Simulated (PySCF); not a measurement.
# Si3H8O2: core binding energies at several levels of theory, part 4 of 4

PySCF 2.14.0. Atoms count from 0. The steps go on from the part before.

## 9. Core holes by ΔSCF: SCAN, X2C

What the job is given:

```
{"job": {"kind": "xps", "basis": "def2-TZVP"}, "charge": 0, "multiplicity": 1}
O     -1.129698     1.353921     0.471874
Si    -2.037060     0.034805     0.018397
O     -0.939914    -1.097011    -0.444578
Si     0.702023    -1.399904    -0.354133
Si     1.935722     0.552488     0.079646
H     -1.558953     2.197450     0.635933
H     -2.844531    -0.481235     1.160586
H     -2.931546     0.361711    -1.128449
H      0.955869    -2.414076     0.716712
H      1.128891    -1.995812    -1.656110
H      3.386323     0.191570    -0.048422
H      1.634016     1.616318    -0.924261
H      1.705411     1.064608     1.462367
```

With the program's defaults for keys left out, this is: delta-SCF UKS SCAN, def2-TZVP on the ionised atom, pcseg-1 elsewhere, spin-free X2C.

The program printed:

```text
ground state, core basis on atom 0 (O), 139 functions
  cycle   1  E = -1025.31572126  |g| = 1.05e+00
  cycle   2  E = -1024.64534014  |g| = 2.11e+00
  cycle   3  E = -1025.50981757  |g| = 1.21e-01
  cycle   4  E = -1025.51241406  |g| = 7.81e-02
  cycle   5  E = -1025.51360157  |g| = 2.47e-02
  cycle   6  E = -1025.51372609  |g| = 4.19e-03
  cycle   7  E = -1025.51373100  |g| = 1.09e-03
  cycle   8  E = -1025.51373051  |g| = 1.78e-04
  E(ground) = -1025.61322821 Eh
hole in O 1s of atom 0
  cycle   1  E = -1004.90088657  |g| = 2.13e+00
  cycle   2  E = -1003.02687607  |g| = 2.23e+00
  cycle   3  E = -1005.40571267  |g| = 7.46e-01
  cycle   4  E = -1005.64242440  |g| = 3.20e-01
  cycle   5  E = -1005.66440683  |g| = 2.38e-01
  cycle   6  E = -1005.68596593  |g| = 3.42e-02
  cycle   7  E = -1005.68678741  |g| = 8.14e-03
  cycle   8  E = -1005.68683235  |g| = 1.61e-03
  cycle   9  E = -1005.68683160  |g| = 6.19e-04
  cycle  10  E = -1005.68683211  |g| = 1.49e-04
  E(ion) = -1005.78750154 Eh   <S^2> = 0.7606   hole on atom = 1.000   binding energy = 539.486 eV
ground state, core basis on atom 1 (Si), 141 functions
  cycle   1  E = -1025.52364449  |g| = 9.71e-02
  cycle   2  E = -1025.52120974  |g| = 1.48e-01
  cycle   3  E = -1025.52507060  |g| = 2.11e-02
  cycle   4  E = -1025.52514877  |g| = 2.61e-03
  cycle   5  E = -1025.52515023  |g| = 1.49e-03
  cycle   6  E = -1025.52515013  |g| = 5.89e-04
  cycle   7  E = -1025.52515070  |g| = 3.80e-05
  E(ground) = -1025.58641257 Eh
hole in Si 1s of atom 1
  cycle   1  E = -956.53746556  |g| = 2.95e+00
  cycle   2  E = -954.61842170  |g| = 2.30e+00
  cycle   3  E = -953.07114739  |g| = 2.04e+00
  cycle   4  E = -957.37768681  |g| = 3.88e-01
  cycle   5  E = -957.38889542  |g| = 4.16e-01
  cycle   6  E = -957.45230827  |g| = 9.92e-02
  cycle   7  E = -957.45756179  |g| = 2.72e-02
  cycle   8  E = -957.45778149  |g| = 1.88e-02
  cycle   9  E = -957.45791877  |g| = 4.84e-03
  cycle  10  E = -957.45793095  |g| = 5.20e-04
  cycle  11  E = -957.45793305  |g| = 1.90e-04
  E(ion) = -957.52724757 Eh   <S^2> = 0.7517   hole on atom = 1.000   binding energy = 1851.984 eV
hole in Si 2p of atom 1
  cycle   1  E = -1021.21988217  |g| = 1.18e+00
  cycle   2  E = -1020.88540856  |g| = 1.17e+00
  cycle   3  E = -1021.45012906  |g| = 3.78e-01
  cycle   4  E = -1021.51511471  |g| = 1.78e-01
  cycle   5  E = -1021.52626202  |g| = 5.86e-02
  cycle   6  E = -1021.52773054  |g| = 1.73e-02
  cycle   7  E = -1021.52783459  |g| = 8.19e-03
  cycle   8  E = -1021.52785911  |g| = 1.61e-03
  cycle   9  E = -1021.52786230  |g| = 4.15e-04
  E(ion) = -1021.60135919 Eh   <S^2> = 0.7517   hole on atom = 1.003   binding energy = 108.439 eV
  2p3/2 = 108.280 eV   2p1/2 = 108.895 eV
ground state, core basis on atom 2 (O), 139 functions
  cycle   1  E = -1025.51621426  |g| = 7.83e-02
  cycle   2  E = -1025.51275327  |g| = 1.58e-01
  cycle   3  E = -1025.51732621  |g| = 8.19e-03
  cycle   4  E = -1025.51734155  |g| = 3.22e-03
  cycle   5  E = -1025.51734138  |g| = 1.24e-03
  cycle   6  E = -1025.51734250  |g| = 2.41e-04
  E(ground) = -1025.61642797 Eh
hole in O 1s of atom 2
  cycle   1  E = -1004.91416831  |g| = 2.14e+00
  cycle   2  E = -1004.45588901  |g| = 1.96e+00
  cycle   3  E = -1005.63843872  |g| = 4.71e-01
  cycle   4  E = -1005.71521940  |g| = 1.35e-01
  cycle   5  E = -1005.72198255  |g| = 7.77e-02
  cycle   6  E = -1005.72416564  |g| = 1.31e-02
  cycle   7  E = -1005.72426648  |g| = 3.03e-03
  cycle   8  E = -1005.72427396  |g| = 7.76e-04
  cycle   9  E = -1005.72427480  |g| = 3.46e-04
  E(ion) = -1005.82429363 Eh   <S^2> = 0.7613   hole on atom = 1.000   binding energy = 538.571 eV
ground state, core basis on atom 3 (Si), 141 functions
  cycle   1  E = -1025.51172332  |g| = 1.31e-01
  cycle   2  E = -1025.50398881  |g| = 2.39e-01
  cycle   3  E = -1025.51454562  |g| = 1.85e-02
  cycle   4  E = -1025.51460716  |g| = 3.68e-03
  cycle   5  E = -1025.51460898  |g| = 1.50e-03
  cycle   6  E = -1025.51460988  |g| = 4.98e-04
  E(ground) = -1025.57542723 Eh
hole in Si 1s of atom 3
  cycle   1  E = -956.54798890  |g| = 2.95e+00
  cycle   2  E = -955.05446199  |g| = 2.11e+00
  cycle   3  E = -954.80567896  |g| = 1.87e+00
  cycle   4  E = -957.39160005  |g| = 3.95e-01
  cycle   5  E = -957.43523811  |g| = 3.69e-01
  cycle   6  E = -957.48437234  |g| = 9.65e-02
  cycle   7  E = -957.48958177  |g| = 1.95e-02
  cycle   8  E = -957.48978745  |g| = 9.28e-03
  cycle   9  E = -957.48981655  |g| = 3.26e-03
  cycle  10  E = -957.48982251  |g| = 5.41e-04
  cycle  11  E = -957.48982378  |g| = 1.24e-04
  E(ion) = -957.55859490 Eh   <S^2> = 0.7519   hole on atom = 1.000   binding energy = 1850.832 eV
hole in Si 2p of atom 3
  cycle   1  E = -1021.22457124  |g| = 1.18e+00
  cycle   2  E = -1020.46871198  |g| = 1.31e+00
  cycle   3  E = -1021.40517307  |g| = 4.72e-01
  cycle   4  E = -1021.53860695  |g| = 1.38e-01
  cycle   5  E = -1021.54275539  |g| = 1.08e-01
  cycle   6  E = -1021.54721183  |g| = 2.35e-02
  cycle   7  E = -1021.54740533  |g| = 1.17e-02
  cycle   8  E = -1021.54746360  |g| = 1.75e-03
  cycle   9  E = -1021.54746443  |g| = 4.73e-04
  E(ion) = -1021.62028146 Eh   <S^2> = 0.7512   hole on atom = 1.003   binding energy = 107.625 eV
  2p3/2 = 107.371 eV   2p1/2 = 107.984 eV
ground state, core basis on atom 4 (Si), 141 functions
  cycle   1  E = -1025.50685921  |g| = 4.25e-02
  cycle   2  E = -1025.50692332  |g| = 2.45e-02
  cycle   3  E = -1025.50703159  |g| = 6.92e-03
  cycle   4  E = -1025.50704452  |g| = 2.22e-03
  cycle   5  E = -1025.50704492  |g| = 4.65e-04
  E(ground) = -1025.56764178 Eh
hole in Si 1s of atom 4
  cycle   1  E = -956.57355111  |g| = 2.95e+00
  cycle   2  E = -956.62140160  |g| = 1.68e+00
  cycle   3  E = -957.25958233  |g| = 6.04e-01
  cycle   4  E = -957.48109795  |g| = 3.02e-01
  cycle   5  E = -957.50795481  |g| = 1.50e-01
  cycle   6  E = -957.51820351  |g| = 1.05e-02
  cycle   7  E = -957.51822676  |g| = 9.39e-03
  cycle   8  E = -957.51826107  |g| = 2.64e-03
  cycle   9  E = -957.51826539  |g| = 6.81e-04
  cycle  10  E = -957.51826485  |g| = 2.17e-04
  E(ion) = -957.58708378 Eh   <S^2> = 0.7522   hole on atom = 1.000   binding energy = 1849.845 eV
hole in Si 2p of atom 4
  cycle   1  E = -1021.24641684  |g| = 1.18e+00
  cycle   2  E = -1021.15669085  |g| = 9.50e-01
  cycle   3  E = -1021.52794760  |g| = 2.61e-01
  cycle   4  E = -1021.56024117  |g| = 1.54e-01
  cycle   5  E = -1021.56840390  |g| = 4.37e-02
  cycle   6  E = -1021.56944669  |g| = 5.61e-03
  cycle   7  E = -1021.56945841  |g| = 2.73e-03
  cycle   8  E = -1021.56946115  |g| = 1.07e-03
  cycle   9  E = -1021.56946196  |g| = 1.62e-04
  E(ion) = -1021.64355273 Eh   <S^2> = 0.7519   hole on atom = 1.002   binding energy = 106.780 eV
  2p3/2 = 106.569 eV   2p1/2 = 107.179 eV
```

Run time: 39 s. Hardware: 1 thread of Arm Neoverse V1, shared host; peak memory 0.55 GiB.

The holes in one table. −ε is the ground-state orbital energy:

```csv
hole,stands for,environment,ΔSCF (eV; 2p as the shell's mean),−ε (eV),⟨S²⟩
O1s on O0,O0,"oxygen bonded to Si, H",539.49,516.9,0.761
Si1s on Si1,Si1,"silicon bonded to 2 O, 2 H",1851.98,1795.5,0.752
Si2p on Si1,Si1,"silicon bonded to 2 O, 2 H",108.48,97.3,0.752
O1s on O2,O2,oxygen bonded to 2 Si,538.57,516.6,0.761
Si1s on Si3,Si3,"silicon bonded to O, Si, 2 H",1850.83,1794.9,0.752
Si2p on Si3,Si3,"silicon bonded to O, Si, 2 H",107.58,96.8,0.751
Si1s on Si4,Si4,"silicon bonded to Si, 3 H",1849.85,1794.0,0.752
Si2p on Si4,Si4,"silicon bonded to Si, 3 H",106.77,96.0,0.752
```

With the spin-orbit splitting: Si1 2p3/2 108.28, 2p1/2 108.89 eV; Si3 2p3/2 107.37, 2p1/2 107.98 eV; Si4 2p3/2 106.57, 2p1/2 107.18 eV. The table gives each 2p level as the mean over the whole 2p shell (two parts 2p3/2, one part 2p1/2), which differs a little from the single hole in the log.

## 10. Core holes by ΔSCF: SCAN, non-relativistic

The job, as its differences from that of step 9:

```diff
@@ -1,2 +1,2 @@
-{"job": {"kind": "xps", "basis": "def2-TZVP"}, "charge": 0, "multiplicity": 1}
+{"job": {"kind": "xps", "x2c": false}, "charge": 0, "multiplicity": 1}
 O     -1.129698     1.353921     0.471874
```

With the program's defaults for keys left out, this is: delta-SCF UKS SCAN, pcX-2 on the ionised atom, pcseg-1 elsewhere, non-relativistic.

The program printed:

```text
ground state, core basis on atom 0 (O), 153 functions
  cycle   1  E = -1023.56825832  |g| = 1.05e+00
  cycle   2  E = -1022.91227774  |g| = 2.10e+00
  cycle   3  E = -1023.76003981  |g| = 1.23e-01
  cycle   4  E = -1023.76270808  |g| = 7.32e-02
  cycle   5  E = -1023.76373533  |g| = 2.62e-02
  cycle   6  E = -1023.76385520  |g| = 5.98e-03
  cycle   7  E = -1023.76386784  |g| = 1.41e-03
  cycle   8  E = -1023.76386976  |g| = 1.83e-04
  E(ground) = -1023.86326101 Eh
hole in O 1s of atom 0
  cycle   1  E = -1003.16443348  |g| = 2.21e+00
  cycle   2  E = -1001.23973602  |g| = 2.49e+00
  cycle   3  E = -1003.75115166  |g| = 6.68e-01
  cycle   4  E = -1003.92193324  |g| = 3.51e-01
  cycle   5  E = -1003.95593368  |g| = 2.22e-01
  cycle   6  E = -1003.97447732  |g| = 3.49e-02
  cycle   7  E = -1003.97532913  |g| = 7.73e-03
  cycle   8  E = -1003.97536378  |g| = 1.53e-03
  cycle   9  E = -1003.97536640  |g| = 6.47e-04
  cycle  10  E = -1003.97536634  |g| = 1.52e-04
  E(ion) = -1004.07564044 Eh   <S^2> = 0.7614   hole on atom = 1.000   binding energy = 538.449 eV
ground state, core basis on atom 1 (Si), 164 functions
  cycle   1  E = -1023.78396311  |g| = 7.31e-02
  cycle   2  E = -1023.78255338  |g| = 1.13e-01
  cycle   3  E = -1023.78484467  |g| = 1.47e-02
  cycle   4  E = -1023.78488012  |g| = 4.69e-03
  cycle   5  E = -1023.78488605  |g| = 2.23e-03
  cycle   6  E = -1023.78488657  |g| = 3.39e-04
  E(ground) = -1023.84694803 Eh
hole in Si 1s of atom 1
  cycle   1  E = -954.98537152  |g| = 4.32e+00
  cycle   2  E = -953.19786416  |g| = 2.61e+00
  cycle   3  E = -948.79974901  |g| = 2.49e+00
  cycle   4  E = -955.91485008  |g| = 4.63e-01
  cycle   5  E = -955.93250356  |g| = 4.69e-01
  cycle   6  E = -956.01164225  |g| = 1.29e-01
  cycle   7  E = -956.01993590  |g| = 2.76e-02
  cycle   8  E = -956.02013979  |g| = 2.15e-02
  cycle   9  E = -956.02030992  |g| = 6.59e-03
  cycle  10  E = -956.02033303  |g| = 6.76e-04
  cycle  11  E = -956.02033203  |g| = 2.20e-04
  E(ion) = -956.08932861 Eh   <S^2> = 0.7520   hole on atom = 1.000   binding energy = 1843.779 eV
hole in Si 2p of atom 1
  cycle   1  E = -1019.48340813  |g| = 1.23e+00
  cycle   2  E = -1019.20530409  |g| = 1.21e+00
  cycle   3  E = -1019.72959632  |g| = 3.63e-01
  cycle   4  E = -1019.78448209  |g| = 1.75e-01
  cycle   5  E = -1019.79469313  |g| = 5.93e-02
  cycle   6  E = -1019.79622433  |g| = 1.69e-02
  cycle   7  E = -1019.79630102  |g| = 1.05e-02
  cycle   8  E = -1019.79634175  |g| = 1.80e-03
  cycle   9  E = -1019.79634435  |g| = 4.03e-04
  E(ion) = -1019.86962103 Eh   <S^2> = 0.7518   hole on atom = 1.003   binding energy = 108.229 eV
  2p3/2 = 108.064 eV   2p1/2 = 108.685 eV
ground state, core basis on atom 2 (O), 153 functions
  cycle   1  E = -1023.76727737  |g| = 8.20e-02
  cycle   2  E = -1023.76483056  |g| = 1.35e-01
  cycle   3  E = -1023.76806504  |g| = 1.99e-02
  cycle   4  E = -1023.76812614  |g| = 4.31e-03
  cycle   5  E = -1023.76813174  |g| = 5.46e-04
  cycle   6  E = -1023.76813220  |g| = 1.24e-04
  E(ground) = -1023.86727929 Eh
hole in O 1s of atom 2
  cycle   1  E = -1003.18093315  |g| = 2.23e+00
  cycle   2  E = -1002.68411615  |g| = 2.21e+00
  cycle   3  E = -1003.96252758  |g| = 3.95e-01
  cycle   4  E = -1004.00699216  |g| = 1.36e-01
  cycle   5  E = -1004.01454166  |g| = 7.11e-02
  cycle   6  E = -1004.01629847  |g| = 1.73e-02
  cycle   7  E = -1004.01647270  |g| = 3.33e-03
  cycle   8  E = -1004.01647975  |g| = 9.58e-04
  cycle   9  E = -1004.01647826  |g| = 3.71e-04
  E(ion) = -1004.11596479 Eh   <S^2> = 0.7620   hole on atom = 1.000   binding energy = 537.461 eV
ground state, core basis on atom 3 (Si), 164 functions
  cycle   1  E = -1023.77266768  |g| = 1.15e-01
  cycle   2  E = -1023.76653043  |g| = 2.12e-01
  cycle   3  E = -1023.77492941  |g| = 1.17e-02
  cycle   4  E = -1023.77495720  |g| = 4.75e-03
  cycle   5  E = -1023.77496087  |g| = 1.94e-03
  cycle   6  E = -1023.77495841  |g| = 4.45e-04
  E(ground) = -1023.83659880 Eh
hole in Si 1s of atom 3
  cycle   1  E = -954.99625710  |g| = 4.32e+00
  cycle   2  E = -953.51822238  |g| = 2.48e+00
  cycle   3  E = -952.04830621  |g| = 2.16e+00
  cycle   4  E = -955.94531932  |g| = 4.63e-01
  cycle   5  E = -955.97532218  |g| = 4.38e-01
  cycle   6  E = -956.04489445  |g| = 1.19e-01
  cycle   7  E = -956.05238644  |g| = 1.78e-02
  cycle   8  E = -956.05251238  |g| = 1.17e-02
  cycle   9  E = -956.05256531  |g| = 4.08e-03
  cycle  10  E = -956.05256983  |g| = 7.12e-04
  cycle  11  E = -956.05257012  |g| = 1.29e-04
  E(ion) = -956.12102002 Eh   <S^2> = 0.7522   hole on atom = 1.000   binding energy = 1842.635 eV
hole in Si 2p of atom 3
  cycle   1  E = -1019.48901749  |g| = 1.23e+00
  cycle   2  E = -1018.75795297  |g| = 1.37e+00
  cycle   3  E = -1019.68681461  |g| = 4.58e-01
  cycle   4  E = -1019.80871574  |g| = 1.38e-01
  cycle   5  E = -1019.81201022  |g| = 1.10e-01
  cycle   6  E = -1019.81671023  |g| = 2.30e-02
  cycle   7  E = -1019.81686508  |g| = 1.41e-02
  cycle   8  E = -1019.81694137  |g| = 2.05e-03
  cycle   9  E = -1019.81694675  |g| = 4.86e-04
  E(ion) = -1019.88942872 Eh   <S^2> = 0.7514   hole on atom = 1.002   binding energy = 107.408 eV
  2p3/2 = 107.156 eV   2p1/2 = 107.774 eV
ground state, core basis on atom 4 (Si), 164 functions
  cycle   1  E = -1023.76690602  |g| = 2.85e-02
  cycle   2  E = -1023.76693306  |g| = 1.78e-02
  cycle   3  E = -1023.76701393  |g| = 9.10e-03
  cycle   4  E = -1023.76703179  |g| = 4.18e-03
  cycle   5  E = -1023.76703534  |g| = 4.79e-04
  E(ground) = -1023.82845526 Eh
hole in Si 1s of atom 4
  cycle   1  E = -955.02150472  |g| = 4.32e+00
  cycle   2  E = -955.18361389  |g| = 2.07e+00
  cycle   3  E = -955.78630316  |g| = 6.88e-01
  cycle   4  E = -956.01458792  |g| = 3.86e-01
  cycle   5  E = -956.06746427  |g| = 1.77e-01
  cycle   6  E = -956.08071402  |g| = 1.92e-02
  cycle   7  E = -956.08084867  |g| = 9.05e-03
  cycle   8  E = -956.08087208  |g| = 5.99e-03
  cycle   9  E = -956.08088392  |g| = 1.26e-03
  cycle  10  E = -956.08088578  |g| = 2.20e-04
  E(ion) = -956.14940026 Eh   <S^2> = 0.7525   hole on atom = 1.000   binding energy = 1841.641 eV
hole in Si 2p of atom 4
  cycle   1  E = -1019.51067416  |g| = 1.22e+00
  cycle   2  E = -1019.43522316  |g| = 1.03e+00
  cycle   3  E = -1019.80806251  |g| = 2.31e-01
  cycle   4  E = -1019.82888451  |g| = 1.60e-01
  cycle   5  E = -1019.83775127  |g| = 4.71e-02
  cycle   6  E = -1019.83890013  |g| = 5.53e-03
  cycle   7  E = -1019.83890581  |g| = 4.22e-03
  cycle   8  E = -1019.83891361  |g| = 1.08e-03
  cycle   9  E = -1019.83891468  |g| = 1.95e-04
  E(ion) = -1019.91262005 Eh   <S^2> = 0.7522   hole on atom = 1.002   binding energy = 106.555 eV
  2p3/2 = 106.342 eV   2p1/2 = 106.958 eV
```

Run time: 40 s. Hardware: 1 thread of Arm Neoverse V1, shared host; peak memory 0.7 GiB.

Binding energies by hole, beside the orbital energy of the ground state; the difference holds orbital relaxation and, for a density functional, its self-interaction error:

```
       hole  stands for                   environment  ΔSCF (eV; 2p as the shell's mean)  −ε (eV)   ⟨S²⟩
  O1s on O0          O0        oxygen bonded to Si, H                             538.45    516.6  0.761
Si1s on Si1         Si1    silicon bonded to 2 O, 2 H                            1843.78   1790.3  0.752
Si2p on Si1         Si1    silicon bonded to 2 O, 2 H                             108.27     97.2  0.752
  O1s on O2          O2         oxygen bonded to 2 Si                             537.46    516.3  0.762
Si1s on Si3         Si3  silicon bonded to O, Si, 2 H                            1842.63   1789.8  0.752
Si2p on Si3         Si3  silicon bonded to O, Si, 2 H                             107.36     96.7  0.751
Si1s on Si4         Si4     silicon bonded to Si, 3 H                            1841.64   1788.9  0.752
Si2p on Si4         Si4     silicon bonded to Si, 3 H                             106.55     95.9  0.752
```

With the spin-orbit splitting: Si1 2p3/2 108.06, 2p1/2 108.68 eV; Si3 2p3/2 107.16, 2p1/2 107.77 eV; Si4 2p3/2 106.34, 2p1/2 106.96 eV. The table gives each 2p level as the mean over the whole 2p shell (two parts 2p3/2, one part 2p1/2), which differs a little from the single hole in the log.

## 11. Results

The summary covers parts 1 to 4.

| quantity | value |
| --- | --- |
| point group | C1 |
| rotational constants (main isotopes) | 3.45, 1.60, 1.14 GHz |
| Si1s binding energies, SCAN/pcX-2 | Si1 1848.13, Si3 1846.98, Si4 1845.99 eV |
| Si2p binding energies, SCAN/pcX-2 | Si1 108.22, Si3 107.32, Si4 106.50 eV |
| O1s binding energies, SCAN/pcX-2 | O0 538.82, O2 537.84 eV |
| Si1s binding energies, B3LYP/pcX-2 | Si1 1846.82, Si3 1845.61, Si4 1844.62 eV |
| Si2p binding energies, B3LYP/pcX-2 | Si1 108.24, Si3 107.26, Si4 106.46 eV |
| O1s binding energies, B3LYP/pcX-2 | O0 538.62, O2 537.55 eV |
| Si1s binding energies, PBE0/pcX-2 | Si1 1845.94, Si3 1844.80, Si4 1843.80 eV |
| Si2p binding energies, PBE0/pcX-2 | Si1 107.87, Si3 106.96, Si4 106.15 eV |
| O1s binding energies, PBE0/pcX-2 | O0 538.09, O2 537.07 eV |
| Si1s binding energies, PBE/pcX-2 | Si1 1844.69, Si3 1843.62, Si4 1842.68 eV |
| Si2p binding energies, PBE/pcX-2 | Si1 107.47, Si3 106.61, Si4 105.84 eV |
| O1s binding energies, PBE/pcX-2 | O0 537.78, O2 536.80 eV |
| Si1s binding energies, HF/pcX-2 | Si1 1849.27, Si3 1847.90, Si4 1846.83 eV |
| Si2p binding energies, HF/pcX-2 | Si1 107.89, Si3 106.77, Si4 105.91 eV |
| O1s binding energies, HF/pcX-2 | O0 538.28, O2 537.09 eV |
| Si1s binding energies, SCAN/pcX-1 | Si1 1848.35, Si3 1847.08, Si4 1846.02 eV |
| Si2p binding energies, SCAN/pcX-1 | Si1 108.55, Si3 107.52, Si4 106.61 eV |
| O1s binding energies, SCAN/pcX-1 | O0 538.92, O2 538.00 eV |
| Si1s binding energies, SCAN/def2-TZVP | Si1 1851.98, Si3 1850.83, Si4 1849.85 eV |
| Si2p binding energies, SCAN/def2-TZVP | Si1 108.48, Si3 107.58, Si4 106.77 eV |
| O1s binding energies, SCAN/def2-TZVP | O0 539.49, O2 538.57 eV |
| Si1s binding energies, SCAN/pcX-2, non-relativistic | Si1 1843.78, Si3 1842.63, Si4 1841.64 eV |
| Si2p binding energies, SCAN/pcX-2, non-relativistic | Si1 108.27, Si3 107.36, Si4 106.55 eV |
| O1s binding energies, SCAN/pcX-2, non-relativistic | O0 538.45, O2 537.46 eV |

In words: The start of the PBE0/def2-SVP relaxation was shaken at random by about 0.01 Å, so part of the energy gained, and of the first lengths quoted, undoes that. The optimisation took 15 steps and gained 0.478 eV; among the close pairs (by a distance rule), Si3–Si4 changed most, from 2.272 to 2.350 Å. No frequency check was run at this level, so the end point may be a saddle. At B3LYP/pcX-2: The Si1s levels kept as sound span 2.20 eV, from Si4 (silicon bonded to Si, 3 H) up to Si1 (silicon bonded to 2 O, 2 H). At PBE0/pcX-2: O0 (oxygen bonded to Si, H) binds its O1s electron 1.01 eV more tightly than O2 (oxygen bonded to 2 Si). At HF/pcX-2: Si1 (silicon bonded to 2 O, 2 H) binds its Si2p electron 1.98 eV more tightly than Si4 (silicon bonded to Si, 3 H). At HF/pcX-2: The O1s levels kept as sound span 1.19 eV, from O2 (oxygen bonded to 2 Si) up to O0 (oxygen bonded to Si, H). At SCAN/pcX-1: The Si1s levels kept as sound span 2.33 eV, from Si4 (silicon bonded to Si, 3 H) up to Si1 (silicon bonded to 2 O, 2 H). At SCAN/def2-TZVP: Si1 (silicon bonded to 2 O, 2 H) binds its Si1s electron 2.14 eV more tightly than Si4 (silicon bonded to Si, 3 H). At SCAN/pcX-2, non-relativistic: O0 (oxygen bonded to Si, H) binds its O1s electron 0.99 eV more tightly than O2 (oxygen bonded to 2 Si).
